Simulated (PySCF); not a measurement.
# C3H10AsBO: NMR shifts at several levels of theory, part 2 of 2

PySCF 2.14.0. Atoms count from 0. The steps go on from the part before.

## (6) Shielding tensors: CAM-B3LYP/pcSseg-1

The job: settings as JSON, then the geometry in Å.

```
{"job": {"kind": "nmr", "xc": "CAM-B3LYP", "basis": "pcSseg-1", "pop": false}, "charge": 0, "multiplicity": 1}
C      2.194146     0.798617     0.378658
C      1.983457    -0.173523    -0.513282
C      0.669204    -0.501276    -1.123349
As    -0.149986    -2.188287    -0.465210
B     -2.771059     1.311073     0.857049
O     -2.263977     0.181309     0.330615
H      3.183016     0.976084     0.808778
H      1.379206     1.449089     0.713283
H      2.827743    -0.806218    -0.816124
H      0.745211    -0.624606    -2.215814
H     -0.083134     0.273392    -0.917968
H      1.082347    -3.061519    -0.697034
H      0.211810    -1.962637     0.997646
H     -3.920097     1.360498     1.242220
H     -2.023946     2.259549     0.917455
H     -2.882651    -0.556577     0.291630
```

Method: GIAO CAM-B3LYP/pcSseg-1 NMR shielding, non-relativistic, gas phase.

Log:

```text
coarse grid: 57952 points
cycle   1  E = -2455.9382201360  dE = -5.446e-01  |g| = 9.396e-01  |ddm| = 3.349e+00
cycle   2  E = -2455.9011170609  dE =  3.710e-02  |g| = 9.586e-01  |ddm| = 9.227e-01
cycle   3  E = -2456.0300617334  dE = -1.289e-01  |g| = 1.663e-01  |ddm| = 6.210e-01
cycle   4  E = -2456.0344758359  dE = -4.414e-03  |g| = 4.448e-02  |ddm| = 9.222e-02
cycle   5  E = -2456.0346972530  dE = -2.214e-04  |g| = 7.500e-03  |ddm| = 3.276e-02
cycle   6  E = -2456.0347081948  dE = -1.094e-05  |g| = 1.725e-03  |ddm| = 1.029e-02
cycle   7  E = -2456.0347090257  dE = -8.310e-07  |g| = 5.565e-04  |ddm| = 2.673e-03
final grid: 122840 points
cycle   8  E = -2456.0346913936  dE = -3.407e-08  |g| = 5.316e-04  |ddm| = 1.026e-03
cycle   9  E = -2456.0346913877  dE =  5.854e-09  |g| = 5.683e-04  |ddm| = 7.174e-04
cycle  10  E = -2456.0346914604  dE = -7.271e-08  |g| = 4.782e-05  |ddm| = 3.602e-04
cycle  11  E = -2456.0346914610  dE = -5.793e-10  |g| = 1.215e-05  |ddm| = 4.064e-05
converged SCF energy = -2456.0346914610

GIAO shielding tensors (ppm)
atom      isotropic    diamagn.    paramagn.     s11        s22        s33       span
  0 C       61.570     255.141    -193.571    -52.554     85.089    152.175    204.729
  1 C       27.686     255.551    -227.865   -106.060     38.791    150.326    256.387
  2 C      156.387     248.011     -91.624    143.943    150.824    174.392     30.449
  3 As    1545.689    2876.146   -1330.457   1306.735   1515.731   1814.600    507.865
  4 B       49.124     192.157    -143.033      9.972     34.788    102.613     92.641
  5 O      117.705     394.459    -276.754    -74.473    115.576    312.011    386.485
  6 H       26.293      28.492      -2.200     23.594     25.006     30.278      6.683
  7 H       26.022      33.260      -7.238     22.972     24.684     30.410      7.437
  8 H       25.172      30.170      -4.999     22.396     24.457     28.662      6.266
  9 H       29.554      30.350      -0.797     25.071     27.589     36.002     10.931
 10 H       28.563      32.836      -4.273     23.332     28.341     34.017     10.686
 11 H       28.112      29.948      -1.836     21.990     24.237     38.109     16.118
 12 H       28.516      30.739      -2.224     22.827     24.851     37.869     15.042
 13 H       26.030      27.407      -1.376     25.032     25.459     27.600      2.568
 14 H       26.126      30.634      -4.509     25.176     25.319     27.882      2.706
 15 H       24.763      29.508      -4.745     20.138     25.299     28.852      8.714
```

Wall time 29 s (1 thread, shared host).

In short: δ C1 154.8, C0 120.9, C2 26.1, As3 338, H15 6.56, H8 6.16 ppm.

## (7) NMR shieldings: wB97X-D/pcSseg-1

The job, as its differences from that of step 6:

```diff
@@ -1,2 +1,2 @@
-{"job": {"kind": "nmr", "xc": "CAM-B3LYP", "basis": "pcSseg-1", "pop": false}, "charge": 0, "multiplicity": 1}
+{"job": {"kind": "nmr", "xc": "wB97X-D", "basis": "pcSseg-1", "pop": false}, "charge": 0, "multiplicity": 1}
 C      2.194146     0.798617     0.378658
```

Method: GIAO wB97X-D/pcSseg-1 NMR shielding, non-relativistic, gas phase.

Log:

```text
coarse grid: 57952 points
cycle   1  E = -2455.9266669937  dE = -5.475e-01  |g| = 8.999e-01  |ddm| = 3.339e+00
cycle   2  E = -2455.9174159127  dE =  9.251e-03  |g| = 8.457e-01  |ddm| = 8.164e-01
cycle   3  E = -2456.0159600542  dE = -9.854e-02  |g| = 1.303e-01  |ddm| = 5.079e-01
cycle   4  E = -2456.0187604838  dE = -2.800e-03  |g| = 3.751e-02  |ddm| = 7.555e-02
cycle   5  E = -2456.0189361045  dE = -1.756e-04  |g| = 7.270e-03  |ddm| = 2.862e-02
cycle   6  E = -2456.0189482966  dE = -1.219e-05  |g| = 1.567e-03  |ddm| = 1.136e-02
cycle   7  E = -2456.0189491614  dE = -8.648e-07  |g| = 4.805e-04  |ddm| = 3.072e-03
final grid: 122840 points
cycle   8  E = -2456.0191217269  dE = -1.638e-06  |g| = 5.503e-04  |ddm| = 2.446e-03
cycle   9  E = -2456.0191217791  dE = -5.212e-08  |g| = 3.915e-04  |ddm| = 7.231e-04
cycle  10  E = -2456.0191218009  dE = -2.186e-08  |g| = 7.853e-05  |ddm| = 2.641e-04
cycle  11  E = -2456.0191218029  dE = -1.957e-09  |g| = 2.514e-05  |ddm| = 1.207e-04
cycle  12  E = -2456.0191218031  dE = -2.283e-10  |g| = 1.146e-05  |ddm| = 4.002e-05
converged SCF energy = -2456.0191218031

GIAO shielding tensors (ppm)
atom      isotropic    diamagn.    paramagn.     s11        s22        s33       span
  0 C       64.708     255.727    -191.019    -47.076     87.078    154.120    201.196
  1 C       32.923     256.613    -223.690    -97.664     43.443    152.991    250.655
  2 C      159.767     248.632     -88.865    148.151    153.966    177.186     29.035
  3 As    1569.136    2876.737   -1307.601   1337.409   1539.169   1830.830    493.421
  4 B       54.838     192.287    -137.449     19.019     40.628    104.867     85.849
  5 O      128.213     394.679    -266.466    -55.595    125.935    314.300    369.895
  6 H       26.276      28.642      -2.365     23.555     25.017     30.257      6.701
  7 H       26.023      33.118      -7.096     22.930     24.706     30.433      7.503
  8 H       25.212      30.296      -5.084     22.504     24.479     28.651      6.147
  9 H       29.624      30.564      -0.940     25.064     27.608     36.199     11.135
 10 H       28.618      32.812      -4.195     23.305     28.350     34.197     10.892
 11 H       28.129      30.064      -1.935     21.943     24.228     38.216     16.273
 12 H       28.535      30.789      -2.254     22.799     24.854     37.952     15.153
 13 H       26.149      27.411      -1.262     25.104     25.566     27.777      2.673
 14 H       26.249      30.664      -4.415     25.297     25.501     27.951      2.654
 15 H       25.012      29.529      -4.517     20.187     25.450     29.399      9.212
```

Run time: 29 s. Hardware: 1 thread, shared host.

In short: δ C1 151.6, C0 119.8, C2 24.8, As3 326, H15 6.37, H8 6.17 ppm.

## (8) NMR shieldings: LC-wPBE/pcSseg-1

The job, as its differences from that of step 7:

```diff
@@ -1,2 +1,2 @@
-{"job": {"kind": "nmr", "xc": "wB97X-D", "basis": "pcSseg-1", "pop": false}, "charge": 0, "multiplicity": 1}
+{"job": {"kind": "nmr", "xc": "LC-wPBE", "basis": "pcSseg-1", "pop": false}, "charge": 0, "multiplicity": 1}
 C      2.194146     0.798617     0.378658
```

Level: GIAO LC-wPBE/pcSseg-1 NMR shielding, non-relativistic, gas phase.

Log:

```text
coarse grid: 57952 points
cycle   1  E = -2455.4808557711  dE = -4.910e-01  |g| = 9.669e-01  |ddm| = 3.332e+00
cycle   2  E = -2455.4981018447  dE = -1.725e-02  |g| = 8.195e-01  |ddm| = 7.790e-01
cycle   3  E = -2455.5777295708  dE = -7.963e-02  |g| = 1.182e-01  |ddm| = 4.576e-01
cycle   4  E = -2455.5801324941  dE = -2.403e-03  |g| = 3.761e-02  |ddm| = 7.493e-02
cycle   5  E = -2455.5803492562  dE = -2.168e-04  |g| = 9.738e-03  |ddm| = 3.203e-02
cycle   6  E = -2455.5803710038  dE = -2.175e-05  |g| = 1.603e-03  |ddm| = 1.444e-02
cycle   7  E = -2455.5803722265  dE = -1.223e-06  |g| = 5.327e-04  |ddm| = 3.899e-03
final grid: 122840 points
cycle   8  E = -2455.5804085762  dE = -1.827e-07  |g| = 5.098e-04  |ddm| = 1.643e-03
cycle   9  E = -2455.5804086216  dE = -4.548e-08  |g| = 4.831e-04  |ddm| = 6.895e-04
cycle  10  E = -2455.5804086628  dE = -4.116e-08  |g| = 5.629e-05  |ddm| = 2.687e-04
cycle  11  E = -2455.5804086646  dE = -1.784e-09  |g| = 3.532e-05  |ddm| = 1.219e-04
cycle  12  E = -2455.5804086652  dE = -5.957e-10  |g| = 5.934e-06  |ddm| = 9.023e-05
converged SCF energy = -2455.5804086652

GIAO shielding tensors (ppm)
atom      isotropic    diamagn.    paramagn.     s11        s22        s33       span
  0 C       63.892     255.393    -191.501    -54.635     86.556    159.754    214.390
  1 C       34.431     256.411    -221.980   -101.814     45.515    159.592    261.407
  2 C      166.574     247.843     -81.269    156.380    160.361    182.980     26.601
  3 As    1597.094    2876.628   -1279.534   1381.694   1566.118   1843.470    461.775
  4 B       51.657     192.712    -141.055     11.185     35.750    108.038     96.853
  5 O      130.124     393.739    -263.615    -57.838    124.805    323.404    381.242
  6 H       26.064      28.586      -2.523     23.230     24.840     30.121      6.891
  7 H       25.845      32.803      -6.958     22.542     24.493     30.500      7.958
  8 H       25.117      30.361      -5.243     22.388     24.363     28.601      6.214
  9 H       29.649      30.640      -0.991     24.886     27.476     36.585     11.699
 10 H       28.597      32.389      -3.792     23.032     28.156     34.604     11.572
 11 H       28.089      29.997      -1.908     21.702     24.057     38.507     16.805
 12 H       28.457      30.624      -2.166     22.557     24.682     38.133     15.576
 13 H       25.975      27.342      -1.367     24.978     25.446     27.501      2.523
 14 H       26.064      30.545      -4.482     25.093     25.210     27.888      2.795
 15 H       24.769      29.517      -4.749     20.059     25.300     28.947      8.889
```

Run time: 38 s. Hardware: 1 thread, shared host.

This run: δ C1 154.1, C0 124.7, C2 22.0, As3 307, H15 6.56, H8 6.21 ppm.

## (9) Run by run: NMR shifts

Shifts (ppm) of some atoms, chosen among heavy atoms and hydrogens apart, with basis size and wall time:

| run | C1 | C0 | C2 | H13 | H14 | As3 | O5 | functions | time |
| --- | --- | --- | --- | --- | --- | --- | --- | --- | --- |
| WP04/pcSseg-1 | 148.9 | 116.9 | 29.3 | 4.66 | 4.55 | 312 | 184.8 | 176 | 22 s |
| B97-2/pcSseg-1 | 147.3 | 115.6 | 26.9 | 5.25 | 5.14 | 326 | 208.1 | 176 | 21 s |
| BHandHLYP/pcSseg-1 | 153.0 | 119.6 | 25.5 | 5.11 | 5.03 | 320 | 203.1 | 176 | 21 s |
| CAM-B3LYP/pcSseg-1 | 154.8 | 120.9 | 26.1 | 5.30 | 5.20 | 338 | 220.8 | 176 | 29 s |
| wB97X-D/pcSseg-1 | 151.6 | 119.8 | 24.8 | 5.23 | 5.13 | 326 | 205.0 | 176 | 29 s |
| LC-wPBE/pcSseg-1 | 154.1 | 124.7 | 22.0 | 5.35 | 5.26 | 307 | 208.6 | 176 | 38 s |

## (10) Outcome

This closing draws on all 2 parts.

```
                                   quantity                                                           value
                                point group                                                              C1
       rotational constants (main isotopes)                                            1.82, 1.30, 0.81 GHz
     ¹³C shifts against TMS (WP04/pcSseg-1)                                          148.9, 116.9, 29.3 ppm
      ¹H shifts against TMS (WP04/pcSseg-1)  6.09, 5.81, 4.99, 4.78, 4.66, 4.55, 2.81, 2.75, 2.50, 1.77 ppm
   ⁷⁵As shifts against AsH3 (WP04/pcSseg-1)                                                         312 ppm
¹¹B shifts against BF3·OEt2 (WP04/pcSseg-1)                                                        46.0 ppm
     ¹⁷O shifts against H2O (WP04/pcSseg-1)                                                       184.8 ppm
                   range of the shift of O5                                              184.8 to 220.8 ppm
```

**Reading.** Single values in the summary come from the first run of each kind that ended normally (WP04/pcSseg-1), which need not be the best level. The structure rearranged or came apart on optimisation; the results belong to the end geometry, not to the formula as drawn. Shifts at one fixed geometry are not the observed spectrum, which averages over the motion. At WP04/pcSseg-1: The largest span, 474 ppm, is at As3, where the paramagnetic term is -1440 ppm. Across the 6 runs the shift of O5 moves most, between 184.8 (WP04/pcSseg-1) and 220.8 ppm (CAM-B3LYP/pcSseg-1). Part of that comes from the computed reference. Spin-orbit coupling is left out, which matters for shieldings and couplings at and beside the heavy atoms.
